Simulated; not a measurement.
# InAs (rock salt): energy and pressure against volume, part 2 of 2

The task, for InAs (rock salt): map energy and pressure against volume.

DFT PBEsol, spin-orbit coupling, plane waves, PAW. The steps go on from the part before.

## 6. Volume × 0.93

input.yaml reads:

```yaml
crystal:
  lattice:
    - [0.0, 2.7574825217, 2.7574825217]
    - [2.7574825217, 0.0, 2.7574825217]
    - [2.7574825217, 2.7574825217, 0.0]
  atoms:
    - { symbol: In, position: [0.0, 0.0, 0.0] }
    - { symbol: As, position: [0.5, 0.5, 0.5] }
scf:
  occupations: { method: gaussian, width: 0.1 }
output:
  forces: true
  stress: true
  eigenvalues: true
hamiltonian:
  xc: pbesol
magnetization:
  noncollinear: true
  spin_orbit: true
basis:
  ecutwfc: 500
kpoints:
  mp_grid: { grid: [20, 20, 20] }
```

Launch:

```bash
dft run input.yaml --threads 4 --pin off --max-ram 10240MiB --backend cpu --events-out ev --progress --plain --runs-dir out
```

The program printed, cut to the lines that bear on the results:

```text
Warning: RAYON_NUM_THREADS=4 ignored (pool sized by the plan → 4); use --threads N
[...]
Pseudopotentials: kind: paw_fr
Pseudopotential: In, paw_fr, valence charge 13, recommended cutoff 420 eV (normal), In.paw#standard-fr
Pseudopotential: As, paw_fr, valence charge 15, recommended cutoff 420 eV (normal), As.paw#standard-fr
Functional definition: PBEsol
[...]
non-collinear run that drives no moment, with spin-orbit: no starting moment large enough to seed its density (crystal.atoms[].spin), no starting occupations that ask for one, no magnetisation constraint and no magnetic field, so the semilocal B_xc is pinned to zero
Crystal: 2 atoms, lattice volume = 41.934 Å³
Basis set: ecut = 500 eV, 1067 PW (Γ), exchange–correlation on 60×60×60 points (8 copies of the dense FFT grid, shifted against one another)
Bands: 36, of which v1, the nominal top of the filled ones, is band 28 counted from 1 (27 counted from 0)
[...]
SCF converged after 9 iterations
Magnetization: |M| = 0.0000 μB,  M = (+0.0000, +0.0000, +0.0000) μB
Absolute magnetization: 0.0000 μB (∫|m|)
  site 0: m = (+0.0000, +0.0000, +0.0000) μB, |m| = 0.0000 μB  (R = 1.14 Å)
  site 1: m = (+0.0000, +0.0000, +0.0000) μB, |m| = 0.0000 μB  (R = 1.14 Å)
Free energy (F): -10340.498155 eV
[...]
E sigma→0 (E₀):  -10340.495154 eV
Entropy (-TS):   -0.006001 eV (-3.001 meV/atom)
Fermi energy:    11.683050 eV
[...]
--- Forces (eV/Å), atoms counted from 1 ---
  atom   1  In    -0.00000000     0.00000000    -0.00000000
  atom   2  As     0.00000000    -0.00000000    -0.00000000
[...]
--- Stress (GPa, compression-positive) ---
        6.251551       0.000000       0.000000
       -0.000000       6.251551       0.000000
        0.000000       0.000000       6.251551
  P = ⅓ Tr σ = 6.2516 GPa (62.516 kbar)
--- Band table (eV; the first three rows and the last of 256) ---
[...]
```

It took 21 s on 4 threads of Arm Neoverse V2, shared host; peak memory 1.1 GiB.

## 7. Volume × 0.9

Changes to input.yaml since step 6:

```diff
@@ -2,5 +2,5 @@
   lattice:
-    - [0.0, 2.7574825217, 2.7574825217]
-    - [2.7574825217, 0.0, 2.7574825217]
-    - [2.7574825217, 2.7574825217, 0.0]
+    - [0.0, 2.7275075115, 2.7275075115]
+    - [2.7275075115, 0.0, 2.7275075115]
+    - [2.7275075115, 2.7275075115, 0.0]
   atoms:
```

Launch:

```bash
dft run input.yaml --threads 4 --pin off --max-ram 10240MiB --backend cpu --events-out ev --progress --plain --runs-dir out
```

The program printed, cut to the lines that bear on the results:

```text
[...]
SCF converged after 9 iterations
Magnetization: |M| = 0.0000 μB,  M = (+0.0000, +0.0000, +0.0000) μB
Absolute magnetization: 0.0000 μB (∫|m|)
  site 0: m = (+0.0000, +0.0000, +0.0000) μB, |m| = 0.0000 μB  (R = 1.13 Å)
  site 1: m = (+0.0000, +0.0000, +0.0000) μB, |m| = 0.0000 μB  (R = 1.13 Å)
Free energy (F): -10340.430905 eV
[...]
E sigma→0 (E₀):  -10340.427970 eV
Entropy (-TS):   -0.005871 eV (-2.935 meV/atom)
Fermi energy:    12.253021 eV
[...]
--- Forces (eV/Å), atoms counted from 1 ---
  atom   1  In    -0.00000000     0.00000000    -0.00000000
  atom   2  As     0.00000000    -0.00000000     0.00000000
[...]
--- Stress (GPa, compression-positive) ---
        9.782585      -0.000000      -0.000000
        0.000000       9.782585       0.000000
        0.000000       0.000000       9.782585
  P = ⅓ Tr σ = 9.7826 GPa (97.826 kbar)
--- Band table (eV; the first three rows and the last of 256) ---
[...]
```

Wall time 19 s (4 threads of Arm Neoverse V2, shared host); peak memory 1 GiB.

## 8. Volume × 0.87

Changes to input.yaml since step 7:

```diff
@@ -2,5 +2,5 @@
   lattice:
-    - [0.0, 2.7275075115, 2.7275075115]
-    - [2.7275075115, 0.0, 2.7275075115]
-    - [2.7275075115, 2.7275075115, 0.0]
+    - [0.0, 2.6968587654, 2.6968587654]
+    - [2.6968587654, 0.0, 2.6968587654]
+    - [2.6968587654, 2.6968587654, 0.0]
   atoms:
@@ -14,2 +14,6 @@
   eigenvalues: true
+  write_density: true
+  write_potential: true
+  elf: true
+  volumetric_format: npy
 hamiltonian:
```

Launch:

```bash
dft run input.yaml --threads 4 --pin off --max-ram 10240MiB --backend cpu --events-out ev --progress --plain --runs-dir out
```

The program printed, cut to the lines that bear on the results:

```text
Warning: RAYON_NUM_THREADS=4 ignored (pool sized by the plan → 4); use --threads N
[...]
[... 4 set-up lines as earlier in the session ...]
[...]
non-collinear run that drives no moment, with spin-orbit: no starting moment large enough to seed its density (crystal.atoms[].spin), no starting occupations that ask for one, no magnetisation constraint and no magnetic field, so the semilocal B_xc is pinned to zero
Crystal: 2 atoms, lattice volume = 39.229 Å³
Basis set: ecut = 500 eV, 965 PW (Γ), exchange–correlation on 60×60×60 points (8 copies of the dense FFT grid, shifted against one another)
Bands: 36, of which v1, the nominal top of the filled ones, is band 28 counted from 1 (27 counted from 0)
[...]
SCF converged after 9 iterations
Magnetization: |M| = 0.0000 μB,  M = (+0.0000, +0.0000, +0.0000) μB
Absolute magnetization: 0.0000 μB (∫|m|)
  site 0: m = (+0.0000, +0.0000, +0.0000) μB, |m| = 0.0000 μB  (R = 1.11 Å)
  site 1: m = (+0.0000, +0.0000, +0.0000) μB, |m| = 0.0000 μB  (R = 1.11 Å)
Free energy (F): -10340.331049 eV
[...]
E sigma→0 (E₀):  -10340.328210 eV
Entropy (-TS):   -0.005678 eV (-2.839 meV/atom)
Fermi energy:    12.864401 eV
[...]
--- Forces (eV/Å), atoms counted from 1 ---
  atom   1  In    -0.00000000     0.00000000    -0.00000000
  atom   2  As     0.00000000     0.00000000     0.00000000
[...]
--- Stress (GPa, compression-positive) ---
       13.996530      -0.000000      -0.000000
        0.000000      13.996530      -0.000000
       -0.000000       0.000000      13.996530
  P = ⅓ Tr σ = 13.9965 GPa (139.965 kbar)
--- Band table (eV; the first three rows and the last of 256) ---
[...]
```

It took 30 s on 4 threads of Arm Neoverse V2, shared host; peak memory 1 GiB.

Axes a, b and c in the maps are those of this run's conventional cell (a, b, c = 5.394, 5.394, 5.394 Å).

Density in a lattice plane of the grid's cell (edges 5.39 and 5.39 Å, at 0.000 of the third edge), which holds In and As.

Ten even steps from ' ' (0.11 e/Å³) to '@' (33.84 e/Å³):
```
::::..              ..==++==..              ..::
....                  ......                  ..
                                                
                                                
                                                
                                                
                                                
....                  ......                  ..
++==..              ..::::::..              ..==
@@**::              ..------..              ::**
++==..              ..::::::..              ..==
....                  ......                  ..
                                                
                                                
                                                
                                                
                                                
....                  ......                  ..
::::..              ..==++==..              ..::
----..              ::**@@**::              ..--
```
Columns run along the first of these edges and rows up along the second, over one cell in 24 and 20 even steps from the bottom left corner. Atoms in the plane (fractional): In at (0.00, 0.00), In at (0.50, 0.50), As at (0.00, 0.50), As at (0.50, 0.00).

ELF in the same plane.

Ten even steps from ' ' (0.00) to '@' (0.67):
```
    ..------**@@@@@@**------**@@@@@@**------..  
....--------**%%@@@@%%##**##%%@@@@%%**--------..
------------==**%%@@@@@@@@@@@@@@%%**==----------
----------::::==**%%@@@@@@@@@@%%**==::::--------
******++--::::::--++**********++--::::::--++****
@@@@@@%%**==::::------------------::::==**%%@@@@
@@@@@@@@%%**==----------------------==**%%@@@@@@
**##%%@@@@%%**--------......--------**%%@@@@%%##
----**@@@@@@**------..      ..------**@@@@@@**--
++--==%%@@@@**----::          ::----**@@@@%%==--
----**@@@@@@**------..      ..------**@@@@@@**--
**##%%@@@@%%**--------......--------**%%@@@@%%##
@@@@@@@@%%**==----------------------==**%%@@@@@@
@@@@@@%%**==::::------------------::::==**%%@@@@
******++--::::::--++**********++--::::::--++****
----------::::==**%%@@@@@@@@@@%%**==::::--------
------------==**%%@@@@@@@@@@@@@@%%**==----------
....--------**%%@@@@%%##**##%%@@@@%%**--------..
    ..------**@@@@@@**------**@@@@@@**------..  
      ::----**@@@@%%==--++--==%%@@@@**----::    
```
Columns run along the first of these edges and rows up along the second, over one cell in 24 and 20 even steps from the bottom left corner. Atoms in the plane (fractional): In at (0.00, 0.00), In at (0.50, 0.50), As at (0.00, 0.50), As at (0.50, 0.00).

Both are smooth fields of the valence electrons: close to the nuclei they are not physical.

The highest ELF values outside the cores: 0.68 in the shell around As, 1.0 Å from As.

## 9. Energy and pressure against volume

volume (Å³/atom), energy (meV/atom) and a bar:
```
    19.61      111.9 ##############################
    20.29       62.0 #################
    20.97       28.4 ########
    21.64        8.5 ##
    22.32        0.0 
    23.00        1.1 
    23.67       10.4 ###
```

## 10. Results

The summary covers parts 1 to 2.

| step | volume (Å³/atom) | pressure (GPa) | energy above the lowest (meV/atom) | gap on the mesh (eV) | time |
| --- | --- | --- | --- | --- | --- |
| 2 | 23.67 | -3.0 | 10.4 | 0.00 | 37 s |
| 3 | 23.00 | -1.3 | 1.1 | 0.00 | 22 s |
| 4 | 22.32 | 0.8 | 0.0 | 0.00 | 21 s |
| 5 | 21.64 | 3.3 | 8.5 | 0.00 | 31 s |
| 6 | 20.97 | 6.3 | 28.4 | 0.00 | 21 s |
| 7 | 20.29 | 9.8 | 62.0 | 0.00 | 19 s |
| 8 | 19.61 | 14.0 | 111.9 | 0.00 | 30 s |

```
                                                 quantity          value
equilibrium volume of the third-order Birch–Murnaghan fit  22.57 Å³/atom
                    bulk modulus, its pressure derivative    71 GPa, 4.8
```

**Reading.** The fit holds to 0.01 meV/atom up to 14 GPa.
